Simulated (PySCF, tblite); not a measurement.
# C₃H₁₀O₂SeSi₃: geometry, infrared bands and NMR shifts

Wanted: the infrared bands and NMR shifts of C₃H₁₀O₂SeSi₃ (`O=C[Si@@H]1C[SiH2][Se][C@@H]1O[SiH3]`), by calculation.

The runs use tblite 0.8.0 and PySCF 2.14.0, with density-fitted response routines of our own; the level of theory stands in each step. All values are computed, except where a source is named. Atoms count from 0, in the outputs and in this text.

**1. Starting geometry**

19 atoms, charge 0, multiplicity 1; geometry from: force field or distance geometry start.

Bonds of the start (Å): O0–C1 1.23, C1–Si2 1.85, Si2–C3 1.87, C3–Si4 1.86, Si4–Se5 2.28, Se5–C6 1.96, C6–O7 1.41, O7–Si8 1.73, C6–Si2 1.86, C1–H9 1.07, Si2–H10 1.47, C3–H11 1.10, C3–H12 1.12, Si4–H13 1.46, Si4–H14 1.48, C6–H15 1.12, Si8–H16 1.46, Si8–H17 1.47, Si8–H18 1.48.

**2. Relaxing the molecule with GFN2-xTB**

Job settings and geometry (Å):

```
{"job": {"kind": "relax", "xc": "GFN2-xTB", "basis": "xTB"}, "charge": 0, "multiplicity": 1}
O     -0.811400    -3.095200    -1.063300
C     -1.363400    -1.993800    -1.074500
Si    -1.052500    -0.826900     0.325900
C     -1.961500     0.784000     0.024700
Si    -1.015300     2.070800     0.982200
Se     0.908500     1.092000     1.719400
C      0.747100    -0.371900     0.430600
O      1.183600     0.042000    -0.839500
Si     2.900500    -0.151200    -0.981100
H     -2.014600    -1.717800    -1.879700
H     -1.500600    -1.413700     1.595600
H     -1.947300     1.019500    -1.046600
H     -3.011700     0.710000     0.406200
H     -1.801900     2.535300     2.120600
H     -0.698300     3.206700     0.086400
H      1.269400    -1.282900     0.820800
H      3.255200    -1.566000    -0.856000
H      3.328800     0.337400    -2.298100
H      3.575400     0.630800     0.071900
```

On the command line:

```console
> OMP_NUM_THREADS=1 python probes_run.py task.json out
```

This one command runs all jobs of the session in turn.

Standard output:

```text
step      E/eV     max force
  0    -762.50173    2.852
  1    -762.66607    3.311
  2    -762.79540    0.746
  3    -762.84237    0.709
  4    -762.90549    0.437
  5    -762.92798    0.387
  6    -762.95641    0.354
  7    -762.97293    0.346
  8    -762.98574    0.258
  9    -762.99536    0.272
 10    -763.00542    0.288
 11    -763.01701    0.268
 12    -763.02862    0.245
 13    -763.03631    0.243
 14    -763.04119    0.163
 15    -763.04680    0.180
 16    -763.05301    0.220
 17    -763.05843    0.206
 18    -763.06242    0.152
 19    -763.06541    0.121
 20    -763.06804    0.126
 21    -763.07055    0.147
 22    -763.07292    0.142
 23    -763.07534    0.106
 24    -763.07798    0.121
 25    -763.08067    0.122
 26    -763.08315    0.153
 27    -763.08509    0.144
 28    -763.08643    0.094
 29    -763.08768    0.077
 30    -763.08912    0.115
 31    -763.09053    0.109
 32    -763.09169    0.081
 33    -763.09263    0.069
 34    -763.09363    0.087
 35    -763.09504    0.138
 36    -763.09697    0.157
 37    -763.09902    0.116
 38    -763.10066    0.080
 39    -763.10199    0.090
 40    -763.10350    0.112
 41    -763.10538    0.129
 42    -763.10744    0.113
 43    -763.10937    0.104
 44    -763.11110    0.120
 45    -763.11275    0.110
 46    -763.11430    0.112
 47    -763.11549    0.092
 48    -763.11631    0.073
 49    -763.11713    0.081
 50    -763.11827    0.103
 51    -763.11968    0.149
 52    -763.12117    0.157
 53    -763.12246    0.085
 54    -763.12362    0.058
 55    -763.12420    0.073
 56    -763.12508    0.095
 57    -763.12581    0.078
 58    -763.12670    0.069
 59    -763.12766    0.101
 60    -763.12860    0.098
 61    -763.12928    0.061
 62    -763.12979    0.052
 63    -763.13020    0.052
 64    -763.13063    0.066
 65    -763.13109    0.053
 66    -763.13153    0.048
 67    -763.13203    0.053
 68    -763.13267    0.070
 69    -763.13351    0.084
 70    -763.13446    0.077
 71    -763.13534    0.088
 72    -763.13608    0.082
 73    -763.13661    0.148
 74    -763.13754    0.097
 75    -763.13873    0.087
 76    -763.14076    0.251
 77    -763.14150    0.163
 78    -763.14222    0.048
 79    -763.14290    0.140
 80    -763.14356    0.150
 81    -763.14530    0.103
 82    -763.14621    0.143
 83    -763.14693    0.077
 84    -763.14741    0.097
 85    -763.14769    0.079
 86    -763.14815    0.066
 87    -763.14862    0.080
 88    -763.14950    0.070
 89    -763.14991    0.061
 90    -763.15064    0.068
 91    -763.15130    0.071
 92    -763.15220    0.074
 93    -763.15254    0.262
 94    -763.15402    0.103
 95    -763.15491    0.078
 96    -763.15690    0.115
 97    -763.15756    0.125
 98    -763.15956    0.229
 99    -763.16071    0.153
100    -763.16177    0.374
101    -763.16338    0.114
102    -763.16463    0.070
103    -763.16579    0.111
104    -763.16628    0.078
105    -763.16744    0.091
106    -763.16866    0.094
107    -763.16911    0.321
108    -763.17026    0.100
109    -763.17063    0.068
110    -763.17118    0.095
111    -763.17151    0.092
112    -763.17201    0.071
113    -763.17221    0.063
114    -763.17231    0.048
115    -763.17244    0.045
116    -763.17263    0.035
117    -763.17283    0.044
118    -763.17301    0.029
119    -763.17318    0.049
120    -763.17338    0.050
121    -763.17360    0.052
122    -763.17391    0.043
123    -763.17420    0.037
124    -763.17438    0.031
125    -763.17452    0.032
126    -763.17468    0.034
127    -763.17485    0.040
128    -763.17510    0.045
129    -763.17539    0.040
130    -763.17559    0.042
131    -763.17575    0.049
132    -763.17593    0.048
133    -763.17615    0.047
134    -763.17638    0.029
135    -763.17651    0.052
136    -763.17655    0.056
137    -763.17660    0.014
138    -763.17662    0.017
139    -763.17665    0.024
140    -763.17668    0.014
141    -763.17670    0.012
142    -763.17673    0.012
143    -763.17676    0.013
144    -763.17680    0.019
145    -763.17684    0.015
146    -763.17688    0.012
147    -763.17691    0.011
148    -763.17695    0.016
149    -763.17701    0.020
150    -763.17705    0.014
151    -763.17707    0.013
152    -763.17709    0.011
153    -763.17711    0.013
154    -763.17715    0.016
155    -763.17720    0.021
156    -763.17726    0.020
157    -763.17731    0.021
158    -763.17735    0.015
159    -763.17738    0.013
160    -763.17739    0.007
```

The steps of the relaxation: (not every step is listed)

| step | energy from step 0 (eV) | largest force (eV/Å) |
| --- | --- | --- |
| 0 | 0.0000 | 2.8523 |
| 1 | -0.1643 | 3.3115 |
| 2 | -0.2937 | 0.7460 |
| 3 | -0.3406 | 0.7091 |
| 4 | -0.4038 | 0.4371 |
| 5 | -0.4263 | 0.3871 |
| 6 | -0.4547 | 0.3542 |
| 7 | -0.4712 | 0.3457 |
| 8 | -0.4840 | 0.2580 |
| 22 | -0.5712 | 0.1424 |
| 36 | -0.5952 | 0.1574 |
| 50 | -0.6165 | 0.1035 |
| 64 | -0.6289 | 0.0662 |
| 78 | -0.6405 | 0.0483 |
| 92 | -0.6505 | 0.0738 |
| 106 | -0.6669 | 0.0943 |
| 120 | -0.6716 | 0.0497 |
| 134 | -0.6747 | 0.0293 |
| 148 | -0.6752 | 0.0163 |
| 155 | -0.6755 | 0.0212 |
| 156 | -0.6755 | 0.0195 |
| 157 | -0.6756 | 0.0206 |
| 158 | -0.6756 | 0.0151 |
| 159 | -0.6757 | 0.0130 |
| 160 | -0.6757 | 0.0071 |

Close pairs (by a distance rule), those that changed most:

| bond | before (Å) | after (Å) | change (Å) |
| --- | --- | --- | --- |
| O7–Si8 | 1.734 | 1.632 | -0.101 |
| C1–Si2 | 1.849 | 1.916 | +0.067 |
| Si2–C6 | 1.859 | 1.918 | +0.058 |
| C3–Si4 | 1.862 | 1.915 | +0.053 |
| Se5–C6 | 1.957 | 1.999 | +0.042 |
| C1–H9 | 1.072 | 1.110 | +0.039 |
| C3–H12 | 1.120 | 1.088 | -0.032 |
| Si2–C3 | 1.874 | 1.903 | +0.029 |

The end geometry stands in the next job.

**3. Vibrational analysis with GFN2-xTB**

Job settings and geometry (Å):

```
{"job": {"kind": "ir", "xc": "GFN2-xTB", "basis": "xTB"}, "charge": 0, "multiplicity": 1}
O     -1.961593    -3.028853    -1.241784
C     -1.226281    -2.082171    -1.137209
Si    -1.133856    -0.984398     0.430225
C     -1.865839     0.730728     0.048756
Si    -0.866192     2.091015     0.953214
Se     0.823631     0.960657     1.979161
C      0.719005    -0.564836     0.691216
O      1.184646    -0.203290    -0.559098
Si     2.717704     0.046971    -1.059888
H     -0.569198    -1.804284    -1.988069
H     -1.708970    -1.638425     1.606742
H     -1.835552     0.923776    -1.023348
H     -2.912706     0.780717     0.339603
H     -1.646533     2.740453     2.003048
H     -0.322049     3.064770     0.004291
H      1.343140    -1.342712     1.142572
H      3.517877    -1.152339    -0.801497
H      2.418892     0.277746    -2.465170
H      3.314071     1.193725    -0.377152
```

Standard output:

```text
mode    cm-1     km/mol
  1      30.6      0.81
  2      36.9      1.58
  3      42.0      6.10
  4      58.6      5.34
  5      74.5      1.01
  6     113.8      1.87
  7     134.5      0.15
  8     160.6      2.08
  9     178.5      5.00
 10     245.6      2.43
 11     249.2      9.05
 12     305.4      3.30
 13     362.8     20.05
 14     385.7     18.97
 15     445.6     31.55
 16     534.9      3.64
 17     537.6      3.88
 18     576.4     28.79
 19     597.8     56.56
 20     608.8     29.23
 21     621.3     83.44
 22     643.0    119.22
 23     657.5     66.41
 24     689.5    260.22
 25     700.7    151.79
 26     735.9     79.81
 27     740.9    133.02
 28     754.2    250.13
 29     768.3      9.89
 30     776.2    116.01
 31     799.1    313.37
 32     801.7    226.49
 33     818.2    299.17
 34     980.7      1.10
 35    1058.5    159.60
 36    1104.2     87.82
 37    1126.7    128.33
 38    1261.2     19.74
 39    1348.3     35.39
 40    1432.7      2.87
 41    1748.6    274.31
 42    2241.0    202.49
 43    2245.5    307.53
 44    2270.2    273.30
 45    2275.9    127.80
 46    2282.0    263.04
 47    2336.7    228.13
 48    2707.2     97.63
 49    2887.1     30.98
 50    2982.3     11.24
 51    3006.1      5.49
```

The strongest bands and the atoms that carry them (share of the mass-weighted mode):

| cm⁻¹ | km/mol | atoms |
| --- | --- | --- |
| 690 | 260.2 | C3 18 %, H14 14 %, C1 13 %, Si4 12 % |
| 754 | 250.1 | H14 40 %, H13 38 % |
| 799 | 313.4 | H18 26 %, H16 22 %, H17 20 %, Si8 14 % |
| 818 | 299.2 | H16 39 %, H18 37 %, H17 12 % |
| 1749 | 274.3 | C1 58 %, O0 42 % |
| 2246 | 307.5 | H14 71 %, H16 21 % |
| 2270 | 273.3 | H10 90 % |
| 2282 | 263.0 | H13 94 % |

**4. NMR shieldings: PBE0/pcSseg-1**

Settings changed since step 3:

```diff
@@ -1,2 +1,2 @@
-{"job": {"kind": "ir", "xc": "GFN2-xTB", "basis": "xTB"}, "charge": 0, "multiplicity": 1}
+{"job": {"kind": "nmr", "xc": "PBE0", "basis": "pcSseg-1"}, "charge": 0, "multiplicity": 1}
 O     -1.961593    -3.028853    -1.241784
```

Level: GIAO PBE0/pcSseg-1 NMR shielding, non-relativistic, gas phase.

Standard output:

```text
coarse grid: 77192 points
cycle   1  E = -3539.3880196276  dE =  6.490e-02  |g| = 1.165e+00  |ddm| = 4.281e+00
cycle   2  E = -3538.9076967359  dE =  4.803e-01  |g| = 1.877e+00  |ddm| = 2.156e+00
cycle   3  E = -3539.5576534316  dE = -6.500e-01  |g| = 3.470e-01  |ddm| = 1.717e+00
cycle   4  E = -3539.5762376595  dE = -1.858e-02  |g| = 1.442e-01  |ddm| = 2.758e-01
cycle   5  E = -3539.5797643554  dE = -3.527e-03  |g| = 4.274e-02  |ddm| = 1.350e-01
cycle   6  E = -3539.5801023920  dE = -3.380e-04  |g| = 1.130e-02  |ddm| = 4.854e-02
cycle   7  E = -3539.5801328109  dE = -3.042e-05  |g| = 3.459e-03  |ddm| = 1.316e-02
cycle   8  E = -3539.5801350694  dE = -2.258e-06  |g| = 9.439e-04  |ddm| = 3.592e-03
final grid: 158616 points
cycle   9  E = -3539.5800746248  dE =  2.686e-07  |g| = 1.601e-03  |ddm| = 3.416e-03
cycle  10  E = -3539.5800731632  dE =  1.462e-06  |g| = 3.036e-03  |ddm| = 3.902e-03
cycle  11  E = -3539.5800752312  dE = -2.068e-06  |g| = 3.266e-04  |ddm| = 2.454e-03
cycle  12  E = -3539.5800752551  dE = -2.391e-08  |g| = 3.587e-05  |ddm| = 3.031e-04
cycle  13  E = -3539.5800752554  dE = -2.838e-10  |g| = 9.725e-06  |ddm| = 3.905e-05
converged SCF energy = -3539.5800752554

GIAO shielding tensors (ppm)
atom      isotropic    diamagn.    paramagn.     s11        s22        s33       span
  0 O     -615.880     395.194   -1011.074  -1708.755   -556.686    417.800   2126.555
  1 C      -60.054     255.013    -315.067   -181.020    -88.547     89.404    270.423
  2 Si     376.114     880.455    -504.341    312.438    386.284    429.620    117.182
  3 C      195.104     258.729     -63.625    171.607    201.195    212.510     40.902
  4 Si     362.345     879.102    -516.757    284.890    379.061    423.084    138.194
  5 Se    1773.733    3002.731   -1228.997   1241.930   1639.087   2440.183   1198.252
  6 C      101.439     250.391    -148.951     63.290    107.832    133.197     69.907
  7 O      287.271     402.946    -115.675    206.992    277.835    376.987    169.996
  8 Si     387.743     881.733    -493.991    335.687    364.380    463.161    127.474
  9 H       19.355      30.599     -11.244     12.943     19.621     25.500     12.557
 10 H       27.704      28.915      -1.211     23.711     24.736     34.664     10.953
 11 H       30.795      32.806      -2.011     26.077     26.975     39.334     13.257
 12 H       31.124      29.053       2.071     24.972     27.345     41.056     16.083
 13 H       26.366      27.901      -1.534     22.027     23.883     33.190     11.163
 14 H       26.417      28.767      -2.350     21.823     24.227     33.201     11.378
 15 H       26.022      31.825      -5.803     21.018     25.858     31.190     10.172
 16 H       26.958      29.775      -2.817     23.448     24.629     32.798      9.349
 17 H       26.982      30.536      -3.554     22.627     25.389     32.929     10.302
 18 H       26.358      30.067      -3.709     22.165     26.212     30.698      8.533
```

Wall time 3 min (1 thread of Intel Xeon at 2.50GHz, shared host); peak memory 1.2 GiB.

The references, computed at this level on geometries of the same kind, shield at (ppm): ¹H TMS 31.72, ¹³C TMS 186.9, ²⁹Si TMS 349.2, ¹⁷O H2O 336.1, ⁷⁷Se Me2Se 1758. Their shielding less the atom's gives the shift. The references are single molecules in the gas phase, so shifts against H2O, NH3, PH3, H3PO4 or CFCl3 are not on the usual liquid scales and can be off by tens of ppm. Atoms listed in one row are averaged.

| atoms | environment | σ (ppm) | δ (ppm) |
| --- | --- | --- | --- |
| C1 | carbonyl carbon | -60.1 | 247.0 |
| C6 | sp3 CH bonded to O and Se and Si | 101.4 | 85.5 |
| C3 | sp3 CH2 bonded to 2 Si | 195.1 | -8.2 |
| H9 | hydrogen on a carbonyl carbon | 19.35 | 12.36 |
| H15 | hydrogen on an sp3 CH bonded to O and Se and Si | 26.02 | 5.70 |
| H13 | hydrogen on a silicon bonded to C, Se, in a 5-membered ring | 26.37 | 5.35 |
| H14 | hydrogen on a silicon bonded to C, Se, in a 5-membered ring | 26.42 | 5.30 |
| H16, H17, H18 | hydrogen on a silicon bonded to O | 26.77 | 4.95 |
| H10 | hydrogen on a silicon bonded to 3 C, in a 5-membered ring | 27.70 | 4.01 |
| H11 | hydrogen on an sp3 CH2 bonded to 2 Si | 30.80 | 0.92 |
| H12 | hydrogen on an sp3 CH2 bonded to 2 Si | 31.12 | 0.59 |
| O0 | carbonyl oxygen | -615.9 | 952.0 |
| O7 | oxygen bonded to C, Si | 287.3 | 48.8 |
| Si4 | silicon bonded to C, Se, 2 H, in a 5-membered ring | 362.3 | -13.2 |
| Si2 | silicon bonded to 3 C, H, in a 5-membered ring | 376.1 | -27.0 |
| Si8 | silicon bonded to O, 3 H | 387.7 | -38.6 |
| Se5 | selenium bonded to C, Si, in a 5-membered ring | 1774 | -15 |

Charges from the same density, by scheme (e):

| atoms | Mulliken | IAO | Hirshfeld | ESP fit |
| --- | --- | --- | --- | --- |
| O0 | -0.33 | -0.36 | -0.21 | -0.44 |
| C1 | -0.03 | 0.00 | 0.04 | 0.42 |
| Si2 | 0.92 | 0.87 | 0.34 | 0.35 |
| C3 | -0.89 | -0.82 | -0.24 | -0.58 |
| Si4 | 0.69 | 0.64 | 0.30 | 0.46 |
| Se5 | -0.34 | -0.14 | -0.06 | -0.17 |
| C6 | -0.27 | -0.27 | -0.05 | -0.47 |
| O7 | -0.63 | -0.63 | -0.21 | -0.24 |
| Si8 | 0.71 | 0.86 | 0.38 | 0.65 |

Mayer bond orders: O0–C1 1.94, C1–Si2 0.85, Si2–C3 0.90, C3–Si4 0.89, Si4–Se5 0.92, Se5–C6 1.01, C6–O7 0.85, O7–Si8 0.89, C6–Si2 0.76.

Ring of atoms Si2, C3, Si4, Se5, C6: NICS(0) -5.1, NICS(1) -3.5, NICS(1)zz -2.2 ppm (means of both faces).

Orbitals, density, ELF and potential are computed afterwards from the orbital file.

Frontier orbitals at PBE0/pcSseg-1, with the share of their density that lies nearest to each atom:

| orbital | energy (eV) | lies on |
| --- | --- | --- |
| HOMO | -6.67 | Se5 35 %; O0 29 %; C1 8 % |
| LUMO | -1.58 | C1 37 %; O0 29 %; H9 7 % |

ELF in a plane through or near 8 of the atoms.

Ten even steps from ' ' (0.00) to '@' (1.00):
```
                                                        
                                                        
                    ..--==--..                          
                  ==##%%@@##--                          
                ..++%%==****::                          
                  ::==##==::****::                      
                    ::**..::%%##::                      
                  ..--**%%**..            ....          
            ----::++**==::..  ..##**::..::++**==..      
          %%@@@@%%++%%%%--  ..####%%**..  ##%%**::      
          %%@@@@%%..--**..  ::%%%%%%--**##..++--..      
            ..::++%%@@%%::    ::++==::....--::          
              ..--::--..::::        **@@@@@@##..        
          ..**@@%%::----++==..      ##@@@@@@@@--        
          --@@@@@@##--++##--        ::@@@@@@++          
            ==##**--..::::                              
              ..                                        
                                                        
                                                        
                                                        
```
The map spans 12.6 Å across and 12.5 Å up, centred on the molecule. Atoms in the plane (x, y in Å): O0 (-1.0, 3.7), C1 (-0.5, 2.6), C3 (-1.9, -0.2), Si4 (-1.5, -2.0), O7 (1.3, 0.0), Si8 (2.8, -0.4), H12 (-3.0, 0.0), H18 (3.0, -1.9).

log10 of the density (e/Å³) in the same plane.

Ten even steps from '0' (-4.0) to '9' (1.7):
```
0000000000000000000000000000
0000000001222210000000000000
0000000013444432000000000000
0000000134677643100000000000
0000000235788654220000000000
0000000234577765421000000000
0000001234567765432111110000
0000012344566654443333322100
0000123455665555555444433100
0000245667765556876666543210
0001245677765456876996543210
0000134566665445556676543100
0000123456775544445676532100
0000234566876544334565432000
0000234556665543323444321000
0000123444444332111222110000
0000012223332221000000000000
0000000111111000000000000000
0000000000000000000000000000
0000000000000000000000000000
```
The map spans 12.6 Å across and 12.5 Å up, centred on the molecule. Atoms in the plane (x, y in Å): O0 (-1.0, 3.7), C1 (-0.5, 2.6), C3 (-1.9, -0.2), Si4 (-1.5, -2.0), O7 (1.3, 0.0), Si8 (2.8, -0.4), H12 (-3.0, 0.0), H18 (3.0, -1.9).

On the surface of density 0.002 e/bohr³ the electrostatic potential runs from -1.47 V near O0 to 1.40 V near H16.

**5. Summary of results**

| quantity | value |
| --- | --- |
| strongest single infrared mode (GFN2-xTB) | 799 cm⁻¹, 313 km/mol |
| zero-point energy (GFN2-xTB) | 72.2 kcal/mol |
| ¹³C shifts against TMS (PBE0/pcSseg-1) | 247.0, 85.5, -8.2 ppm |
| ¹H shifts against TMS (PBE0/pcSseg-1, means over atoms taken as alike) | 12.36, 5.70, 5.35, 5.30, 4.95, 4.01, 0.92, 0.59 ppm |
| ¹⁷O shifts against H2O (PBE0/pcSseg-1) | 952.0, 48.8 ppm |
| ²⁹Si shifts against TMS (PBE0/pcSseg-1) | -13.2, -27.0, -38.6 ppm |
| ⁷⁷Se shifts against Me2Se (PBE0/pcSseg-1) | -15 ppm |
| surface potential, least and greatest | -1.47 V and 1.40 V |

Over 160 steps the energy fell by 0.676 eV; of the close pairs, O7–Si8 changed most, 1.734 to 1.632 Å. All 51 modes are real, so the xTB geometry is a minimum. GFN2-xTB is a fitted tight-binding method: band positions and strengths are rough. Its intensities can rank the bands wrongly. At PBE0/pcSseg-1: The largest span, 2127 ppm, is at O0, where the paramagnetic term is -1011 ppm. At PBE0/pcSseg-1, counted by nearest atom on the grid, the HOMO lies on Se5 35 %; O0 29 %, the LUMO on C1 37 %; O0 29 %. Spin-orbit coupling is left out, which matters for shieldings and couplings at and beside the heavy atoms.
